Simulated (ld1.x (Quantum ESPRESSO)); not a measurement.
**Pseudopotential generation for As: PAW, PBE**

Do these settings give a usable potential? It is generated, then checked for transferability, scattering, ghosts and hardness.

Program: ld1.x (Quantum ESPRESSO) 7.5. Reference atom: PBE, scalar-relativistic, spherical and spin-unpolarised. All values are calculated.

### Step 1. The design

Typed settings, in words:

- element: arsenic (As, Z = 33)
- type: PAW
- frozen core: [Ne]
- valence charge: 23
- reference configuration: 3s2 3p6 3d10 4s2 4p3
- partial waves: 3s (bound): rcut 0.80, rcutus 0.90 bohr; 4s (bound): rcut 0.80, rcutus 0.90 bohr; 3p (bound): rcut 0.90, rcutus 1.15 bohr; 4p (bound): rcut 0.90, rcutus 1.15 bohr; 3d (bound): rcut 1.20, rcutus 1.40 bohr; 3d channel at -1.5 Ry: rcut 1.20, rcutus 1.40 bohr
- local potential: all-electron potential smoothed inside 1.25 bohr (lloc = -2)
- core correction: a·sin(br)/r model core, default radius (core density twice the valence density)
- augmentation charge: PSQ, inside the norm-conserving radii

The outer shells as boxes (Hund's rule for the drawing; the calculation is spin-unpolarised):

```
[Ne] core
3s [↑↓]
3p [↑↓][↑↓][↑↓]
3d [↑↓][↑↓][↑↓][↑↓][↑↓]
4s [↑↓]
4p [↑ ][↑ ][↑ ]
```

### Step 2. Generating the potential

The input, As.in:

```
 &input
   title='As', zed=33., rel=1, dft='PBE', iswitch=3,
   config='[Ar] 3d10 4s2 4p3',
   nld=3, rlderiv=1.55, eminld=-16.0, emaxld=5.0, deld=0.04
 /
 &inputp
   pseudotype=3, lpaw=.true., tm=.true., lloc=-2, rcloc=1.25,
   nlcc=.true.,
   which_augfun='PSQ', rmatch_augfun_nc=.true.,
   file_pseudopw='As.UPF', file_wfcaegen='ae.wfc', file_wfcncgen='nc.wfc', file_beta='beta', file_chi='chi', file_wfcusgen='us.wfc'
 /
6
3S  1  0   2.00   0.00  0.80  0.90  0.0
4S  2  0   2.00   0.00  0.80  0.90  0.0
3P  2  1   6.00   0.00  0.90  1.15  0.0
4P  3  1   3.00   0.00  0.90  1.15  0.0
3D  3  2  10.00   0.00  1.20  1.40  0.0
3D  3  2   0.00  -1.50  1.20  1.40  0.0
 &test
   configts(1)='3s2 3p6 3d10 4s2 4p3'
 /
```

Command:

```
$ ld1.x < As.in > As.out
```

Output in As.out (without the banner and most projector matrices):

```text
     Program LD1 v.7.5
     --------------------------- All-electron run ----------------------------

     As
     scalar relativistic calculation

     atomic number is 33.00
     dft =PBE   lsd =0 sic =0 latt =0  beta=0.20 tr2=1.0E-14
     Exchange-correlation= PBE
                           (   1   4   3   4   0   0   0)
     mesh =1209 r(mesh) =  99.83237 a.u. xmin = -7.00 dx = 0.01250
     1 Ry =  13.60569312 eV, c = 137.03599908

     n l     nl                  e(Ry)          e(Ha)          e(eV)
     1 0     1S 1( 2.00)      -861.3695      -430.6848    -11719.5295
     2 0     2S 1( 2.00)      -109.2749       -54.6374     -1486.7602
     2 1     2P 1( 6.00)       -95.8167       -47.9084     -1303.6530
     3 0     3S 1( 2.00)       -13.9872        -6.9936      -190.3057
     3 1     3P 1( 6.00)        -9.8251        -4.9126      -133.6776
     3 2     3D 1(10.00)        -2.9874        -1.4937       -40.6457
     4 0     4S 1( 2.00)        -1.0653        -0.5326       -14.4939
     4 1     4P 1( 3.00)        -0.3818        -0.1909        -5.1949

     final scf error:  5.2E-15 reached in  40 iterations

     Etot =   -4521.616832 Ry,   -2260.808416 Ha,  -61519.731037 eV

     Ekin =    4608.673546 Ry,    2304.336773 Ha,   62704.197967 eV
     Encl =  -10898.739009 Ry,   -5449.369505 Ha, -148284.898385 eV
     Eh   =    1935.664236 Ry,     967.832118 Ha,   26336.053587 eV
     Exc  =    -167.215605 Ry,     -83.607802 Ha,   -2275.084206 eV

     normalization and overlap integrals

     s(1S/1S) =  1.000000  <r> =   0.0455  <r2> =    0.0028  r(max) =   0.0296
     s(2S/2S) =  1.000000  <r> =   0.2028  <r2> =    0.0485  r(max) =   0.1701
     s(2P/2P) =  1.000000  <r> =   0.1772  <r2> =    0.0385  r(max) =   0.1358
     s(3S/3S) =  1.000000  <r> =   0.5983  <r2> =    0.4125  r(max) =   0.5239
     s(3P/3P) =  1.000000  <r> =   0.6172  <r2> =    0.4477  r(max) =   0.5239
     s(3D/3D) =  1.000000  <r> =   0.6783  <r2> =    0.5823  r(max) =   0.4740
     s(4S/4S) =  1.000000  <r> =   1.9394  <r2> =    4.3371  r(max) =   1.6136
     s(4P/4P) =  1.000000  <r> =   2.5548  <r2> =    7.7624  r(max) =   1.9957

     ------------------------ End of All-electron run ------------------------

     --------------------- Generating PAW atomic setup --------------------

      Generating local potential from pseudized AE potential:
      Matching radius rcloc =   1.2500
      Enforcing V''(0)=0 (lloc=-2)

      Local pseudo, rcloc= 1.257 Estimated cut-off energy=    20.19 Ry

      Computing core charge for nlcc:

       r > 0.27 : true rho core
       r < 0.27 : rho core = a sin(br)/r    a= 122.94  b=   9.67

      Integrated core pseudo-charge :   4.80
      Wfc-us  3S rcutus= 0.908  Estimated cut-off energy=    64.44 Ry
      Wfc-us  4S rcutus= 0.908  Estimated cut-off energy=   128.69 Ry
      Wfc-us  3P rcutus= 1.137  Estimated cut-off energy=    66.59 Ry
      Wfc-us  4P rcutus= 1.137  Estimated cut-off energy=   126.45 Ry
      Wfc-us  3D rcutus= 1.389  Estimated cut-off energy=    62.45 Ry
      Wfc-us  3D rcutus= 1.389  Estimated cut-off energy=   107.05 Ry

     Required augmentation: PSQ   radius:    1.400000

     Q pseudized with Bessel functions
     Expected ecutrho=     566.3803 due to l1=  0   l2=  2

     Estimated PAW energy = -771.201296 Ryd

     The PAW screened D coefficients
    -9.02216    -2.14965     0.00000     0.00000     0.00000     0.00000
    -2.14965    -1.09924     0.00000     0.00000     0.00000     0.00000
     0.00000     0.00000   -10.77452    -2.75313     0.00000     0.00000
     0.00000     0.00000    -2.75313    -3.94080     0.00000     0.00000
     0.00000     0.00000     0.00000     0.00000    -4.21089    -3.03397
     0.00000     0.00000     0.00000     0.00000    -3.03397    -5.09401

     The PAW descreened D coefficients (US)
   -13.70284    -4.36707     0.00000     0.00000     0.00000     0.00000
    -4.36707    -2.33479     0.00000     0.00000     0.00000     0.00000
     0.00000     0.00000    -6.07355    -3.89882     0.00000     0.00000
     0.00000     0.00000    -3.89882    -6.29134     0.00000     0.00000
     0.00000     0.00000     0.00000     0.00000     2.68090    -0.21450
     0.00000     0.00000     0.00000     0.00000    -0.21450    -7.10518

     ------------------- End of pseudopotential generation -------------------

     [... the all-electron block is printed once more ...]


     Computing logarithmic derivative in   1.54460
     Computing logarithmic derivative in   1.54460
     Computing the partial wave expansion
     R is outside the sphere for l=    0 j= 0.00
     R is outside the sphere for l=    0 j= 0.00
     R is outside the sphere for l=    1 j= 0.00
     R is outside the sphere for l=    1 j= 0.00
     R is outside the sphere for l=    2 j= 0.00
     R is outside the sphere for l=    2 j= 0.00

     ---------------------- Testing the pseudopotential ----------------------

     As
     scalar relativistic calculation

     atomic number is 33.00   valence charge is 23.00
     dft = SLA  PW   PBX  PBC   lsd =0 sic =0 latt =0  beta=0.20 tr2=1.0E-14
     mesh =1209 r(mesh) =  99.83237 xmin = -7.00 dx = 0.01250

     n l     nl             e AE (Ry)        e PS (Ry)    De AE-PS (Ry)
     1 0     3S   1( 2.00)      -13.98721      -13.98687       -0.00035
     2 1     3P   1( 6.00)       -9.82512       -9.82479       -0.00034
     3 2     3D   1(10.00)       -2.98741       -2.98709       -0.00031
     2 0     4S   1( 2.00)       -1.06528       -1.06525       -0.00003
     3 1     4P   1( 3.00)       -0.38182       -0.38179       -0.00003

     eps = 6.7E-15  iter =  8

     Etot =   -4521.616832 Ry,   -2260.808416 Ha,  -61519.731037 eV
     Etotps =  -771.201228 Ry,    -385.600614 Ha,  -10492.727249 eV

     Ekin =     728.448989 Ry,     364.224494 Ha,    9911.053400 eV
     Encl =   -1892.979964 Ry,    -946.489982 Ha,  -25755.304480 eV
     Ehrt =     560.546290 Ry,     280.273145 Ha,    7626.620797 eV
     Ecxc =    -167.216543 Ry,     -83.608271 Ha,   -2275.096967 eV
     (Ecc =     -25.248655 Ry,     -12.624328 Ha,    -343.525457 eV)

     ---------------------- End of pseudopotential test ----------------------
```

Run time: 1.2 s. Hardware: 1 thread, shared host. (Generation and the later configuration tests together.)

All-electron and pseudo partial waves u(r) = r·R(r), from the program's wave files:

```tsv
r (bohr)	4s AE	4s PS
0.070	0.0597	-0.2111
0.140	0.2318	-0.3951
0.210	0.0963	-0.5301
0.280	-0.1248	-0.6028
0.350	-0.2938	-0.6105
0.420	-0.3707	-0.5600
0.490	-0.3629	-0.4648
0.560	-0.2938	-0.3412
0.630	-0.1869	-0.2041
0.700	-0.0614	-0.0651
0.770	0.0693	0.0694
0.840	0.1959	0.1961
0.910	0.3132	0.3132
0.980	0.4179	0.4179
1.050	0.5086	0.5086
1.120	0.5853	0.5853
1.190	0.6483	0.6483
1.260	0.6986	0.6986
1.330	0.7372	0.7372
1.400	0.7654	0.7654
1.470	0.7844	0.7844
1.540	0.7952	0.7952
1.610	0.7990	0.7990
1.680	0.7967	0.7967
1.750	0.7892	0.7892
1.820	0.7774	0.7774
```

### Step 3. Transferability test

The input, As.test.in:

```
 &input
   title='As', zed=33., rel=1, dft='PBE', iswitch=2,
   config='[Ar] 3d10 4s2 4p3'
 /
 &test
   file_pseudo='As.UPF', nconf=8,
   configts(1)='3s2 3p6 3d10 4s2 4p3',
   configts(2)='3s2 3p6 3d10 4s2 4p2',
   configts(3)='3s2 3p6 3d10 4s2 4p1',
   configts(4)='3s2 3p6 3d10 4s2 4p0',
   configts(5)='3s2 3p6 3d10 4s1 4p4',
   configts(6)='3s2 3p6 3d10 4s2 4p3.3',
   configts(7)='3s2 3p5 3d10 4s2 4p3',
   configts(8)='3s2 3p6 3d10 4s0 4p5'
 /
```

Command:

```
$ ld1.x < As.test.in > As.test.out
```

As.test.out, the pseudopotential blocks:

```text
     ---------------------- Testing the pseudopotential ----------------------

     As
     scalar relativistic calculation

     atomic number is 33.00   valence charge is 23.00
     dft =SLA  PW   PBX  PBC   lsd =0 sic =0 latt =0  beta=0.20 tr2=1.0E-14
     mesh =1209 r(mesh) =  99.83237 xmin = -7.00 dx = 0.01250

     n l     nl             e AE (Ry)        e PS (Ry)    De AE-PS (Ry)
     1 0     3S   1( 2.00)      -13.98721      -13.98687       -0.00035
     2 1     3P   1( 6.00)       -9.82512       -9.82479       -0.00034
     3 2     3D   1(10.00)       -2.98741       -2.98709       -0.00031
     2 0     4S   1( 2.00)       -1.06528       -1.06525       -0.00003
     3 1     4P   1( 3.00)       -0.38182       -0.38179       -0.00003

     eps = 6.7E-15  iter =  8

     Etot =   -4521.616832 Ry,   -2260.808416 Ha,  -61519.731037 eV
     Etotps =  -771.201228 Ry,    -385.600614 Ha,  -10492.727250 eV

     Ekin =     728.448989 Ry,     364.224494 Ha,    9911.053399 eV
     Encl =   -1892.979964 Ry,    -946.489982 Ha,  -25755.304479 eV
     Ehrt =     560.546290 Ry,     280.273145 Ha,    7626.620797 eV
     Ecxc =    -167.216543 Ry,     -83.608271 Ha,   -2275.096967 eV
     (Ecc =     -25.248655 Ry,     -12.624328 Ha,    -343.525457 eV)

     ---------------------- End of pseudopotential test ----------------------
```

7 tests gave no usable energy difference (3s2 3p6 3d10 4s2 4p2; 3s2 3p6 3d10 4s2 4p1; 3s2 3p6 3d10 4s2 4p0; 3s2 3p6 3d10 4s1 4p4; others); the test run stopped with "negative rho".

### Step 4. Scattering by logarithmic derivatives

Taken from the files of the generation run. The phase is arctan(r·u′/u) with u = r·R, unwrapped, with energies in Ry. A pole is an energy at which the radial function vanishes at the test radius. The pseudo phase is shifted by a multiple of π to meet the all-electron one at the reference energy. Levels narrower than the energy grid can be missing from the poles. The last column is the largest difference on the grid between −1 and +1 Ry.

| channel | radius (bohr) | reference (Ry) | poles AE | poles PS | window around the reference with phases within 0.05 rad (Ry) | largest difference near zero (rad) |
| --- | --- | --- | --- | --- | --- | --- |
| s | 1.54 | -1.07 | -13.92 | -13.91 | the whole range | 0.000 |
| p | 1.54 | -0.38 | -9.70 | -9.70 | the whole range | 0.000 |
| d | 1.54 | -2.99 | -2.64 | -2.64 | the whole range | 0.000 |

Phases (rad) along the scan:

```tsv
E (Ry)	d AE	d PS	p AE	p PS
-16.00	1.408	1.408	1.394	1.394
-15.04	1.402	1.403	1.387	1.387
-14.08	1.397	1.397	1.378	1.378
-13.12	1.390	1.390	1.367	1.367
-12.16	1.383	1.383	1.351	1.351
-11.20	1.374	1.374	1.324	1.324
-10.24	1.365	1.365	1.177	1.177
-9.28	1.353	1.353	-1.715	-1.715
-8.32	1.339	1.339	-1.778	-1.778
-7.36	1.321	1.321	-1.808	-1.808
-6.40	1.298	1.298	-1.835	-1.835
-5.44	1.261	1.261	-1.865	-1.865
-4.48	1.187	1.187	-1.902	-1.902
-3.52	0.798	0.798	-1.952	-1.952
-2.56	-1.610	-1.609	-2.025	-2.025
-1.60	-1.794	-1.794	-2.139	-2.139
-0.64	-1.879	-1.879	-2.346	-2.346
0.32	-1.964	-1.963	-2.763	-2.763
1.28	-2.079	-2.079	-3.469	-3.469
2.24	-2.276	-2.273	-4.034	-4.034
3.20	-2.673	-2.657	-4.317	-4.317
4.16	-3.390	-3.351	-4.466	-4.466
```

### Step 5. Cutoff and ghost test in a Bessel basis

This step uses the generator's waves and projectors in a separate script. Basis: spherical Bessel functions vanishing at 20 bohr, q² up to the cutoff; potential fixed at the reference.

All-electron valence levels (Ry): 3s -13.9872, 4s -1.0653, 3p -9.8251, 4p -0.3818, 3d -2.9874. The lowest levels of each channel (Ry) by cutoff; the last column sums, over occupied levels, occupation times the distance from the level at 400 Ry. A positive value at high cutoff is not a bound level.

```tsv
cutoff (Ry)	s #1	s #2	p #1	p #2	d #1	f #1	Σ f·Δε (mRy)
8	-9.4455	-0.4870	-4.6910	-0.0595	-0.5281	0.1127	66605.4
15	-11.9095	-0.7215	-7.9627	-0.1497	-2.0121	0.1127	26467.7
25	-13.3110	-0.8918	-9.3315	-0.2125	-2.7743	0.1127	7300.7
40	-13.8764	-0.9935	-9.7485	-0.2496	-2.9701	0.1127	1395.9
55	-13.9712	-1.0321	-9.8158	-0.2747	-2.9861	0.1127	488.8
70	-13.9853	-1.0514	-9.8236	-0.3094	-2.9867	0.1127	264.9
100	-13.9863	-1.0638	-9.8247	-0.3781	-2.9873	0.1127	20.1
120	-13.9869	-1.0651	-9.8250	-0.3800	-2.9874	0.1127	8.5
140	-13.9871	-1.0652	-9.8250	-0.3806	-2.9874	0.1127	5.4
200	-13.9872	-1.0653	-9.8251	-0.3817	-2.9874	0.1127	1.0
230	-13.9872	-1.0653	-9.8251	-0.3818	-2.9874	0.1127	0.4
300	-13.9873	-1.0653	-9.8251	-0.3818	-2.9874	0.1127	0.2
400	-13.9873	-1.0653	-9.8252	-0.3819	-2.9874	0.1127	0.0
```

The sum stays within 10 mRy from 120 Ry and within 1 mRy from 230 Ry. The sum leaves out empty levels, which can need more. Ghost test: no level below the all-electron spectrum of its channel (s, p, d, f tested).

### Step 6. Outcome

| quantity | value |
| --- | --- |
| cutoffs for 10 and 1 mRy, occupied levels | 120 Ry and 230 Ry |
| bound ghosts | none found |
| configuration tests | no usable energy difference |
| largest phase difference near zero energy, channels read | 0.000 rad |
| lowest eigenvalue of the overlap (Bessel basis) | 0.090 (p) |
| density cutoff estimated by the generator | 566 Ry |

In words: The test run broke off, so later configurations gave nothing; no test gave an energy difference. It counts as hard, with 120 Ry needed at the looser tolerance. The slowest occupied level is 4p: taken alone it needs 160 Ry to come within 1 mRy, against 110 Ry for 4s. The Bessel-basis test finds no level below the valence levels. Near zero energy the phases of the channels with partial waves agree within 0.001 rad.
